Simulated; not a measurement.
# CaC2: from a guess to a relaxed structure

Aim: relax a trial structure of CaC2 and see where it ends.

Method: DFT PBE, scalar-relativistic, plane waves, PAW.

1 further run of the same task is left out (it didn't finish).

## Step 1: The structure to begin with

Symmetry: Fd-3m, No. 227, cubic system. The conventional cell has a = 7.262 Å, b = 7.262 Å, c = 7.262 Å, α = 90.00°, β = 90.00°, γ = 90.00°. Around Ca (site symmetry -43m) lie 12 C at 3.01 Å and 4 Ca at 3.14 Å. C (site symmetry -3m) has 6 C at 2.57 Å and 6 Ca at 3.01 Å as nearest neighbours.

Coordinates:

```cif
data_structure
_symmetry_space_group_name_H-M 'P 1'
_symmetry_Int_Tables_number 1
_cell_length_a 5.1349
_cell_length_b 5.1349
_cell_length_c 5.1349
_cell_angle_alpha 60.000
_cell_angle_beta 60.000
_cell_angle_gamma 60.000
_cell_volume 95.74
loop_
_atom_site_label
_atom_site_type_symbol
_atom_site_fract_x
_atom_site_fract_y
_atom_site_fract_z
_atom_site_occupancy
Ca1 Ca 0.50000 0.50000 0.50000 1
Ca2 Ca 0.75000 0.75000 0.75000 1
C1 C 0.12500 0.12500 0.12500 1
C2 C 0.62500 0.12500 0.12500 1
C3 C 0.12500 0.12500 0.62500 1
C4 C 0.12500 0.62500 0.12500 1
```

A structure generator made this guess: species swapped into a database cell of PrNi2 (Fd-3m, No. 227), with Ca on the Pr sites and C on the Ni sites. Its size is a rough estimate.

## Step 2: Probe: one point on a coarse mesh

The input, input.yaml:

```yaml
crystal:
  lattice:
    - [0.0, 3.63094261, 3.63094261]
    - [3.63094261, 0.0, 3.63094261]
    - [3.63094261, 3.63094261, 0.0]
  atoms:
    - { symbol: Ca, position: [0.5, 0.5, 0.5] }
    - { symbol: Ca, position: [0.75, 0.75, 0.75] }
    - { symbol: C, position: [0.125, 0.125, 0.125] }
    - { symbol: C, position: [0.625, 0.125, 0.125] }
    - { symbol: C, position: [0.125, 0.125, 0.625] }
    - { symbol: C, position: [0.125, 0.625, 0.125] }
basis:
  ecutwfc: 420
kpoints:
  mp_grid: { grid: [4, 4, 4] }
hamiltonian:
  xc: pbe
scf:
  occupations: { method: gaussian, width: 0.1 }
  lower_state_search: "off"
output:
  forces: true
  stress: true
  eigenvalues: true
```

Command:

```
dft run input.yaml --threads 1 --pin off --max-ram 2048MiB --backend cpu --events-out ev --progress --plain --runs-dir out
```

Standard output, cut to the lines that bear on the results:

```text
Warning: RAYON_NUM_THREADS=1 ignored (pool sized by the plan → 1); use --threads N
[...]
Pseudopotentials: kind: paw
Pseudopotential: Ca, paw, valence charge 10, recommended cutoff 420 eV (normal), Ca.paw
Pseudopotential: C, paw, valence charge 4, recommended cutoff 420 eV (normal), C.paw
Functional definition: PBE
[...]
Crystal: 6 atoms, lattice volume = 95.739 Å³
Basis set: ecut = 420 eV, 1893 PW (Γ), exchange–correlation on 72×72×72 points (8 copies of the dense FFT grid, shifted against one another)
Bands: 24, of which v1, the nominal top of the filled ones, is band 18 counted from 1 (17 counted from 0)
Symmetry: 48 space group operations
Space group: Fd-3m (ITA 227), of the structure as read, at distance tolerance 4.6e-5 Å
[...]
SCF converged after 7 iterations
Free energy (F): -4622.821011 eV
[...]
E sigma→0 (E₀):  -4622.792756 eV
Entropy (-TS):   -0.056510 eV (-9.418 meV/atom)
Fermi energy:    6.584920 eV
[...]
--- Forces (eV/Å), atoms counted from 1 ---
  atom   1  Ca     0.00000000    -0.00000000    -0.00000000
  atom   2  Ca    -0.00000000     0.00000000    -0.00000000
  atom   3  C      0.00000000    -0.00000000     0.00000000
  atom   4  C      0.00000000    -0.00000000     0.00000000
  atom   5  C      0.00000000    -0.00000000    -0.00000000
  atom   6  C      0.00000000    -0.00000000     0.00000000
[...]
--- Stress (GPa, compression-positive) ---
      -16.569181       0.000000      -0.000000
       -0.000000     -16.569181      -0.000000
       -0.000000       0.000000     -16.569181
  P = ⅓ Tr σ = -16.5692 GPa (-165.692 kbar)
--- Band table (eV; the first three rows and the last of 8) ---
[... band rows left out ...]
[...]
```

Wall time 1.7 s (1 thread of Arm Neoverse V1, shared host); peak memory 0.31 GiB.

Read-out: pressure -16.6 GPa, largest force 0.00 eV/Å, gap on this mesh 0.05 eV. A guess like this is first relaxed loosely on the coarse mesh.

## Step 3: Spin check on a coarse mesh

The input, input.yaml:

```yaml
crystal:
  lattice:
    - [0.0, 3.63094261, 3.63094261]
    - [3.63094261, 0.0, 3.63094261]
    - [3.63094261, 3.63094261, 0.0]
  atoms:
    - { symbol: Ca, position: [0.5, 0.5, 0.5] }
    - { symbol: Ca, position: [0.75, 0.75, 0.75] }
    - { symbol: C, position: [0.125, 0.125, 0.125], spin: 1.0 }
    - { symbol: C, position: [0.625, 0.125, 0.125], spin: 1.0 }
    - { symbol: C, position: [0.125, 0.125, 0.625], spin: 1.0 }
    - { symbol: C, position: [0.125, 0.625, 0.125], spin: 1.0 }
basis:
  ecutwfc: 420
kpoints:
  mp_grid: { grid: [4, 4, 4] }
hamiltonian:
  xc: pbe
scf:
  occupations: { method: gaussian, width: 0.1 }
  lower_state_search: "off"
output:
  forces: true
  stress: true
  eigenvalues: true
  populations: true
magnetization:
  spin_polarized: true
```

Command:

```
dft run input.yaml --threads 1 --pin off --max-ram 2048MiB --backend cpu --events-out ev --progress --plain --runs-dir out
```

Standard output, cut to the lines that bear on the results:

```text
[...]
SCF converged after 22 iterations
Magnetization: 1.4250 μB (18.7125 up, 17.2875 down)
Absolute magnetization: 1.4250 μB (∫|ρ↑−ρ↓|, with the PAW one-centre terms)
Spin contamination: 0.0020 ħ² per cell (⟨S²⟩ above its minimum at these occupations)
[...]
        0.000000       0.000000     -16.970842
  P = ⅓ Tr σ = -16.9708 GPa (-169.708 kbar)
--- Band table (eV; the first three rows and the last of 16) ---
[... band rows left out ...]
[...]
--- Löwdin populations: 6 sites ---
  site symbol       q [e]    m [muB]
     0     Ca      8.3655    -0.0006
     1     Ca      8.3655    -0.0006
     2      C      4.6591     0.3328
     3      C      4.6591     0.3328
     4      C      4.6591     0.3328
     5      C      4.6591     0.3328
  spilling = 0.017576 (of n_electrons = 36.000000)
```

Run time: 6.7 s. Hardware: 1 thread of Arm Neoverse V1, shared host; peak memory 0.33 GiB.

Per atom:

| atom | moment in the atom's sphere (μB) | Löwdin electrons |
| --- | --- | --- |
| Ca1 | 0.05 | 8.37 |
| Ca2 | 0.05 | 8.37 |
| C3 | 0.25 | 4.66 |
| C4 | 0.25 | 4.66 |
| C5 | 0.25 | 4.66 |
| C6 | 0.25 | 4.66 |

The Löwdin counts miss 0.63 of the 36 electrons, which the atomic orbitals do not span, so they are no charges.

The same cell is solved with trial moments on C. The largest site moment that stays is 0.25 μB and the cell's total 1.43 μB. The workflow keeps spin only above 0.25 μB on a site, so spin is kept from here on.

## Step 4: Coarse relaxation

input.yaml: that of step 3 with these lines changed.

```diff
@@ -28 +28,6 @@
   spin_polarized: true
+relax:
+  adjacent_minimum: "off"
+  f_tol: 0.04
+  max_steps: 70
+  cell: { stress_tol: 0.4 }
```

Command:

```
dft run input.yaml --threads 1 --pin off --max-ram 2048MiB --backend cpu --events-out ev --progress --plain --runs-dir out
```

Standard output:

```text
Warning: RAYON_NUM_THREADS=1 ignored (pool sized by the plan → 1); use --threads N
Engine: dft, aarch64-unknown-linux-gnu
[... 4 set-up lines as earlier in the session ...]
  parameter kappa = 0.804
  parameter beta = 0.06672455060314922
  exchange = pbe_x(kappa = kappa, mu = beta*pi^2/3)
  correlation = pbe_c(beta = beta)
Crystal: 6 atoms, lattice volume = 95.739 Å³
Basis set: ecut = 420 eV, 1893 PW (Γ), exchange–correlation on 72×72×72 points (8 copies of the dense FFT grid, shifted against one another)
Bands: 26, of which v1, the nominal top of the filled ones, is band 18 counted from 1 (17 counted from 0)
[... 2 set-up lines as earlier in the session ...]
Magnetic group: BNS 227.128 (UNI 1630), of the structure as read, at distance tolerance 4.6e-5 Å
k-points: 8 of 64
Non-local potential: Ca, projectors of the file, l = 0: 3, l = 1: 2, l = 2: 2
Non-local potential: C, projectors of the file, l = 0: 2, l = 1: 2, l = 2: 1
PAW form: soft (Blöchl's): semilocal exchange-correlation on the pseudo side does not see the compensation charge
PAW one-centre angular grid: Ca, 110 points (default); XC on 64 Gauss nodes
PAW one-centre angular grid: C, 110 points (default); XC on 64 Gauss nodes
Initial density: superposition of atomic densities (chi_scale 0.1, normalization cell, long waves kept (reshape's long-wave potential 0.01 eV rms))
Starting moments: Σ|m| = 4 μB on 4 of 6 sites
Initial wavefunctions: pseudopotential atomic-orbital guess
Functional: x = pbe(κ = 0.804, μ = 0.2195149727645171), c = pbe(β = 0.06672455060314922)
SCF iter   1: F=—  HF=-4624.612137 eV  |F-HF|=—  |Δ(HF+E_count)|=         —  Δρ=5.33e-2 (↑5.33e-2 ↓2.70e-2)  dr2=1.04e1  dr2_m=4.04e-1  M=1.772 μB ∫|m|=1.818 μB  β_m=0.30  ethr=3.10e-3  ⟨swp⟩=8.9  Hψ=2362  notcnv=0
preconditioner: auto → none  [insulator: Δε(μ)=0.129 eV  Ē_g=6.149 eV  σ=0.100 eV  W_gap=0.51  n_scr=14 (ndim 8)  ℏωp=17.0 eV  f_vac=0.000  D(μ)=3.01/eV (n_scr^D=14)  ε∞_Penn≈8.6]
SCF iter   2: F=—  HF=-4622.812466 eV  |F-HF|=—  |Δ(HF+E_count)|=    1.80e0  Δρ=1.31e-2 (↑1.18e-2 ↓1.31e-2)  dr2=6.07e-1  dr2_m=3.00e-2  M=2.872 μB ∫|m|=2.872 μB  β_m=0.30  ethr=3.10e-3  ⟨swp⟩=3.6  Hψ=1058  notcnv=0  defer=35
SCF iter   3: F=—  HF=-4622.743245 eV  |F-HF|=—  |Δ(HF+E_count)|=   6.92e-2  Δρ=8.81e-3 (↑8.81e-3 ↓8.20e-3)  dr2=1.37e-1  dr2_m=2.11e-2  M=2.819 μB ∫|m|=2.819 μB  β_m=0.30  ethr=1.68e-3  ⟨swp⟩=2.5  Hψ=630  notcnv=0  defer=38
SCF iter   4: F=—  HF=-4622.795681 eV  |F-HF|=—  |Δ(HF+E_count)|=   5.24e-2  Δρ=7.46e-3 (↑7.46e-3 ↓3.03e-3)  dr2=5.89e-2  dr2_m=2.09e-2  M=2.673 μB ∫|m|=2.673 μB  β_m=0.30  ethr=3.81e-4  ⟨swp⟩=2.9  Hψ=704  notcnv=0  defer=37
SCF iter   5: F=—  HF=-4622.792731 eV  |F-HF|=—  |Δ(HF+E_count)|=   2.95e-3  Δρ=3.60e-3 (↑3.03e-3 ↓3.60e-3)  dr2=2.01e-3  dr2_m=9.40e-3  M=2.683 μB ∫|m|=2.683 μB  β_m=1.00  ethr=1.64e-4  ⟨swp⟩=2.6  Hψ=648  notcnv=0  defer=36
SCF iter   6: F=—  HF=-4622.811764 eV  |F-HF|=—  |Δ(HF+E_count)|=   1.90e-2  Δρ=3.00e-3 (↑3.00e-3 ↓2.80e-3)  dr2=6.85e-4  dr2_m=7.14e-3  M=2.421 μB ∫|m|=2.421 μB  β_m=0.30  ethr=5.58e-6  ⟨swp⟩=2.4  Hψ=661  notcnv=0  defer=31
SCF iter   7: F=—  HF=-4622.815019 eV  |F-HF|=—  |Δ(HF+E_count)|=   3.26e-3  Δρ=2.92e-3 (↑2.92e-3 ↓2.75e-3)  dr2=7.29e-4  dr2_m=6.82e-3  M=2.345 μB ∫|m|=2.345 μB  β_m=0.30  ethr=1.90e-6  ⟨swp⟩=1.8  Hψ=484  notcnv=0  defer=31
SCF iter   8: F=—  HF=-4622.818102 eV  |F-HF|=—  |Δ(HF+E_count)|=   3.08e-3  Δρ=2.62e-3 (↑2.39e-3 ↓2.62e-3)  dr2=2.81e-4  dr2_m=5.49e-3  M=2.293 μB ∫|m|=2.293 μB  β_m=0.30  ethr=1.90e-6  ⟨swp⟩=2.0  Hψ=559  notcnv=0  defer=31
Mixer restart at iter 8: flushing history
spin-set hold released at iteration 8 (site moments contracting): the magnetisation degrees of freedom join the quasi-Newton model from the next iteration; the mixer history was flushed
SCF iter   9: F=—  HF=-4622.820809 eV  |F-HF|=—  |Δ(HF+E_count)|=   2.71e-3  Δρ=2.71e-3 (↑2.71e-3 ↓2.57e-3)  dr2=1.17e-4  dr2_m=6.08e-3  M=2.208 μB ∫|m|=2.208 μB  β_m=0.65  ethr=7.81e-7  ⟨swp⟩=1.5  Hψ=484  notcnv=0  defer=31
SCF iter  10: F=—  HF=-4622.826484 eV  |F-HF|=—  |Δ(HF+E_count)|=   5.67e-3  Δρ=2.78e-3 (↑2.78e-3 ↓2.60e-3)  dr2=5.33e-4  dr2_m=6.22e-3  M=2.057 μB ∫|m|=2.057 μB  β_m=0.50  ethr=3.26e-7  ⟨swp⟩=2.3  Hψ=577  notcnv=0  defer=31
SCF iter  11: F=—  HF=-4622.834751 eV  |F-HF|=—  |Δ(HF+E_count)|=   8.27e-3  Δρ=2.72e-3 (↑2.72e-3 ↓2.37e-3)  dr2=7.61e-4  dr2_m=5.57e-3  M=1.847 μB ∫|m|=1.847 μB  β_m=0.03  ethr=3.26e-7  ⟨swp⟩=2.6  Hψ=619  notcnv=0  defer=31
SCF iter  12: F=—  HF=-4622.837230 eV  |F-HF|=—  |Δ(HF+E_count)|=   2.48e-3  Δρ=2.28e-3 (↑2.28e-3 ↓2.21e-3)  dr2=1.79e-4  dr2_m=4.38e-3  M=1.800 μB ∫|m|=1.800 μB  β_m=0.04  ethr=3.26e-7  ⟨swp⟩=2.7  Hψ=710  notcnv=0  defer=31
SCF iter  13: F=—  HF=-4622.846956 eV  |F-HF|=—  |Δ(HF+E_count)|=   9.73e-3  Δρ=1.97e-3 (↑1.97e-3 ↓1.31e-3)  dr2=1.71e-3  dr2_m=2.08e-3  M=1.554 μB ∫|m|=1.554 μB  β_m=0.05  ethr=3.26e-7  ⟨swp⟩=3.0  Hψ=773  notcnv=0  defer=31
SCF iter  14: F=—  HF=-4622.836399 eV  |F-HF|=—  |Δ(HF+E_count)|=   1.06e-2  Δρ=3.53e-3 (↑3.53e-3 ↓2.56e-3)  dr2=9.48e-3  dr2_m=5.83e-3  M=1.053 μB ∫|m|=1.053 μB  β_m=0.30  ethr=3.26e-7  ⟨swp⟩=3.4  Hψ=881  notcnv=0  defer=31  recentre
SCF iter  15: F=—  HF=-4622.849349 eV  |F-HF|=—  |Δ(HF+E_count)|=   1.29e-2  Δρ=9.38e-4 (↑9.38e-4 ↓7.25e-4)  dr2=1.26e-3  dr2_m=4.00e-4  M=1.462 μB ∫|m|=1.462 μB  β_m=0.33  ethr=3.26e-7  ⟨swp⟩=3.7  Hψ=961  notcnv=0  defer=26
SCF iter  16: F=—  HF=-4622.849440 eV  |F-HF|=—  |Δ(HF+E_count)|=   9.15e-5  Δρ=1.68e-4 (↑1.68e-4 ↓1.22e-4)  dr2=3.55e-5  dr2_m=1.40e-5  M=1.427 μB ∫|m|=1.427 μB  β_m=0.66  ethr=3.26e-7  ⟨swp⟩=2.2  Hψ=586  notcnv=0  defer=26
SCF iter  17: F=—  HF=-4622.849444 eV  |F-HF|=—  |Δ(HF+E_count)|=   4.10e-6  Δρ=1.08e-4 (↑1.08e-4 ↓9.98e-5)  dr2=2.92e-7  dr2_m=9.41e-6  M=1.431 μB ∫|m|=1.431 μB  β_m=0.77  ethr=9.87e-8  ⟨swp⟩=2.1  Hψ=575  notcnv=0  defer=27
SCF iter  18: F=—  HF=-4622.849418 eV  |F-HF|=—  |Δ(HF+E_count)|=   2.58e-5  Δρ=2.15e-4 (↑2.15e-4 ↓1.80e-4)  dr2=1.40e-5  dr2_m=3.12e-5  M=1.414 μB ∫|m|=1.414 μB  β_m=0.77  ethr=2.78e-10  ⟨swp⟩=11.7  Hψ=2484  notcnv=0
SCF iter  19: F=—  HF=-4622.849452 eV  |F-HF|=—  |Δ(HF+E_count)|=   3.31e-5  Δρ=7.59e-5 (↑7.59e-5 ↓7.30e-5)  dr2=3.71e-7  dr2_m=4.77e-6  M=1.430 μB ∫|m|=1.430 μB  β_m=0.68  ethr=8.11e-10  ⟨swp⟩=3.1  Hψ=803  notcnv=0
SCF iter  20: F=—  HF=-4622.849458 eV  |F-HF|=—  |Δ(HF+E_count)|=   5.93e-6  Δρ=2.47e-5 (↑2.47e-5 ↓2.39e-5)  dr2=1.31e-8  dr2_m=5.16e-7  M=1.427 μB ∫|m|=1.427 μB  β_m=0.84  ethr=2.78e-10  ⟨swp⟩=3.7  Hψ=1535  notcnv=0
iter 21 did not close the SCF: its close was put off for a magnetic moment that had not settled (scf_convergence_deferred on its scf_iter line)
SCF iter  21: F=-4622.849458 eV  HF=-4622.849458 eV  |F-HF|=7.09e-8  |Δ(HF+E_count)|=   6.35e-7  Δρ=9.49e-6 (↑9.49e-6 ↓9.31e-6)  dr2=9.22e-10  dr2_m=7.73e-8  M=1.426 μB ∫|m|=1.426 μB  β_m=0.92  ethr=3.63e-11  ⟨swp⟩=3.5  Hψ=963  notcnv=0
SCF iter  22: F=-4622.849458 eV  HF=-4622.849458 eV  |F-HF|=1.06e-10  |Δ(HF+E_count)|=   1.20e-7  Δρ=4.00e-7 (↑4.00e-7 ↓2.78e-7)  dr2=3.23e-11  dr2_m=9.50e-11  M=1.425 μB ∫|m|=1.425 μB  ethr=2.56e-12  ⟨swp⟩=1.0  Hψ=1228  notcnv=0
SCF 1 converged in 22 iterations: F = -4622.849458 eV  dr2 = 3.23e-11
relax step   1: F+E_penalty+E_count = -4622.84945829 eV  Δ(F+E_penalty+E_count) = +0.000e0 eV  max|allowed force component| = 2.005e-17 eV/Å  Δτ_max = 0.0000 Å  P = -16.971 GPa  Ω = 95.739 Å³  (22 SCF iters, dr2 threshold 1.00e-7 eV, accepted)
[... 18 lines left out ...]
relax step   2: F+E_penalty+E_count = -4624.17121285 eV  Δ(F+E_penalty+E_count) = -1.322e0 eV  max|allowed force component| = 2.544e-17 eV/Å  Δτ_max = 0.0000 Å  P = -13.915 GPa  Ω = 82.409 Å³  energy of the carried Pulay correction = +1.474e-2 eV  (8 SCF iters, dr2 threshold 6.00e-7 eV, accepted)
[... 15 lines left out ...]
relax step   3: F+E_penalty+E_count = -4624.99468819 eV  Δ(F+E_penalty+E_count) = -8.235e-1 eV  max|allowed force component| = 5.590e-17 eV/Å  Δτ_max = 0.0000 Å  P = -6.241 GPa  Ω = 70.377 Å³  energy of the carried Pulay correction = +3.008e-2 eV  (8 SCF iters, dr2 threshold 6.00e-7 eV, accepted)
[... 16 lines left out ...]
relax step   4: F+E_penalty+E_count = -4625.06905257 eV  Δ(F+E_penalty+E_count) = -7.436e-2 eV  max|allowed force component| = 3.547e-17 eV/Å  Δτ_max = 0.0000 Å  P = +4.450 GPa  Ω = 62.934 Å³  energy of the carried Pulay correction = +4.074e-2 eV  (9 SCF iters, dr2 threshold 6.00e-7 eV, accepted)
[... 14 lines left out ...]
relax step   5: F+E_penalty+E_count = -4625.10129152 eV  Δ(F+E_penalty+E_count) = -3.224e-2 eV  max|allowed force component| = 1.966e-17 eV/Å  Δτ_max = 0.0000 Å  P = +0.236 GPa  Ω = 65.426 Å³  energy of the carried Pulay correction = +3.706e-2 eV  (7 SCF iters, dr2 threshold 6.00e-7 eV, accepted)
[... 11 lines left out ...]
relax step   6: F+E_penalty+E_count = -4625.09005789 eV  Δ(F+E_penalty+E_count) = +1.123e-2 eV  max|allowed force component| = 3.855e-17 eV/Å  Δτ_max = 0.0000 Å  P = +0.008 GPa  Ω = 65.426 Å³  stress off target by 7.67e-3 GPa  SCF on the basis re-selected at this cell (its energy is not comparable with the rows above)  (5 SCF iters)
basis re-selected at this cell: Δ(F+E_penalty+E_count) = +1.123e-2 eV, ΔP = -0.228 GPa vs the last step (what re-selecting the basis moved, of the pressure what is left beyond the Pulay correction that the steps carried, after the strain that the cell walked since its last selection, with what the two solves' SCF thresholds leave and, on support functions, any second-order correction that the steps lacked; it is no measure of the basis error at this ecutwfc). The dense FFT grid was sized anew with the basis: this SCF ran on 32×32×32 points, the steps before it on 36×36×36, so part of this shift can come from that change (see relax.cell in the input reference). This SCF's stress stands 7.67e-3 GPa from its target on what of the cell is left free (relax.cell.stress_tol is 4.00e-1 GPa) and its largest allowed force component is 3.85e-17 eV/Å (relax.f_tol is 4.00e-2 eV/Å): within both
SCF converged after 5 iterations
Magnetization: 1.6273 μB (18.8137 up, 17.1863 down)
Absolute magnetization: 1.6273 μB (∫|ρ↑−ρ↓|, with the PAW one-centre terms)
Spin contamination: 0.0029 ħ² per cell (⟨S²⟩ above its minimum at these occupations)
Per-site moments (μB) at R_I (Å): [(0.039863544992353735, 1.0938727704278666), (0.039863544992353665, 1.0938727704278663), (0.2993032639979098, 0.9328578330284691), (0.2993032639979097, 0.9328578330284691), (0.2993032639979097, 0.9328578330284691), (0.29930326399790946, 0.9328578330284691)]
Free energy (F): -4625.090058 eV
Harris-Foulkes:  -4625.090058 eV  (|F-HF|=6.37e-12)
Internal energy: -4625.077757 eV  (E = F + TS)
E sigma→0 (E₀):  -4625.083908 eV
Entropy (-TS):   -0.012301 eV (-2.050 meV/atom)
Fermi energy:    11.286726 eV
--- Per-component energies (eV) ---
  E_band       = -118.577086
  E_kinetic    = 886.009792
  E_local      = -1299.155170  (includes V_loc(G=0)·N_el)
  E_nonlocal   = 238.726923
  E_hartree    = 390.568798
  E_xc         = -463.644791
  E_vxc        = -576.788694  (∫ρ·V_xc dr)
  E_paw        = -2108.014077  (= ΣΔE_a)
  E_vpaw       = -148.507599  (= ΣTr[D̂ρ^β])
  E_aug_tail   = 0.000002  (compensation charges beyond the density's cutoff)
  E_ewald      = -2269.569233
  E_smearing   = -0.012301  (= −TS)
  E_closure    = 0.000000  (closes the sum)
  Σ components = -4625.090058   (vs F -4625.090058, Δ=0.00e0)
--- Forces (eV/Å), atoms counted from 1 ---
  atom   1  Ca     0.00000000     0.00000000     0.00000000
  atom   2  Ca    -0.00000000    -0.00000000    -0.00000000
  atom   3  C      0.00000000     0.00000000     0.00000000
  atom   4  C     -0.00000000     0.00000000     0.00000000
  atom   5  C      0.00000000    -0.00000000    -0.00000000
  atom   6  C      0.00000000    -0.00000000     0.00000000
  max |Σ_I F_I| component: 1.85e-17 eV/Å
--- Stress (GPa, compression-positive) ---
        0.007667       0.000000       0.000000
        0.000000       0.007667       0.000000
        0.000000       0.000000       0.007667
  P = ⅓ Tr σ = 0.0077 GPa (0.077 kbar)
--- Band table (eV; the first three rows and the last of 16) ---
  k-point 0 ↑: bands = ["-29.0244", "-28.5184", "-10.3014", "-10.3014", "-10.3014", "-9.6113", "-9.6113", "-9.6113", "-3.1294", "3.7130", "3.7130", "3.7130", "4.6271", "6.8616", "6.8616", "6.8616", "7.4007", "7.4007", "15.0863", "15.0863", "15.0863", "15.5592", "15.5592", "15.5592", "16.4588", "16.9346"]
[... 3 lines left out ...]
--- Relaxed structure (5 steps of the walk, 5 accepted, 1 SCFs on fresh bases) ---
  F+E_penalty+E_count = -4625.09005789 eV   max|allowed force component| = 3.855e-17 eV/Å   (the final SCF, on the basis selected at the relaxed cell)
  cell:  # Å, volume = 65.4259 Å³
    - [1.948979889904154e-33, 3.198206543599607, 3.1982065435996065]
    - [3.198206543599607, 3.694143850633391e-34, 3.1982065435996065]
    - [3.198206543599607, 3.198206543599607, -2.8024546180925734e-34]
  atoms:
    - { symbol: Ca, position: [0.5, 0.5, 0.4999999999999999] }
    - { symbol: Ca, position: [0.7499999999999999, 0.7499999999999999, 0.7499999999999999] }
    - { symbol: C, position: [0.125, 0.125, 0.12499999999999997] }
    - { symbol: C, position: [0.6249999999999998, 0.125, 0.125] }
    - { symbol: C, position: [0.125, 0.125, 0.6249999999999998] }
    - { symbol: C, position: [0.125, 0.6249999999999998, 0.125] }
--- Löwdin populations: 6 sites ---
  site symbol       q [e]    m [muB]
     0     Ca      8.2615     0.0049
     1     Ca      8.2615     0.0049
     2      C      4.6718     0.3879
     3      C      4.6718     0.3879
     4      C      4.6718     0.3879
     5      C      4.6718     0.3879
  spilling = 0.021941 (of n_electrons = 36.000000)
```

It took 22 s on 1 thread of Arm Neoverse V1, shared host; peak memory 0.34 GiB.

Step by step:

```csv
step,energy from step 1 (eV/cell),largest force component (eV/Å),pressure (GPa),volume (Å³)
1,0.0000,0.0000,-16.97,95.74
2,-1.3218,0.0000,-13.91,82.41
3,-2.1452,0.0000,-6.24,70.38
4,-2.2196,0.0000,4.45,62.93
5,-2.2518,0.0000,0.24,65.43
6,-2.2406,0.0000,0.01,65.43
```

Step 1 is the start. Step 6 repeats the geometry before it on a plane-wave basis chosen anew for that cell, so its energy need not be comparable with the rows above.

Lengths and angles in the start's conventional setting:

|  | before | after | change |
| --- | --- | --- | --- |
| a (Å) | 7.262 | 6.396 | -11.9 % |
| b (Å) | 7.262 | 6.396 | -11.9 % |
| c (Å) | 7.262 | 6.396 | -11.9 % |
| volume (Å³/atom) | 15.96 | 10.90 | -31.7 % |
| shortest distance (Å) | 2.567 | 2.261 | -11.9 % |
| space group (0.01 Å) | Fd-3m | Fd-3m | same |

The run keeps the 48 symmetry operations of the start, so it could not have lowered the symmetry.

Per atom:

| atom | moment in the atom's sphere (μB) | Löwdin electrons |
| --- | --- | --- |
| Ca1 | 0.04 | 8.26 |
| Ca2 | 0.04 | 8.26 |
| C3 | 0.30 | 4.67 |
| C4 | 0.30 | 4.67 |
| C5 | 0.30 | 4.67 |
| C6 | 0.30 | 4.67 |

The Löwdin counts miss 0.79 of the 36 electrons, which the atomic orbitals do not span, so they are no charges.

[end of part 1 of 2]
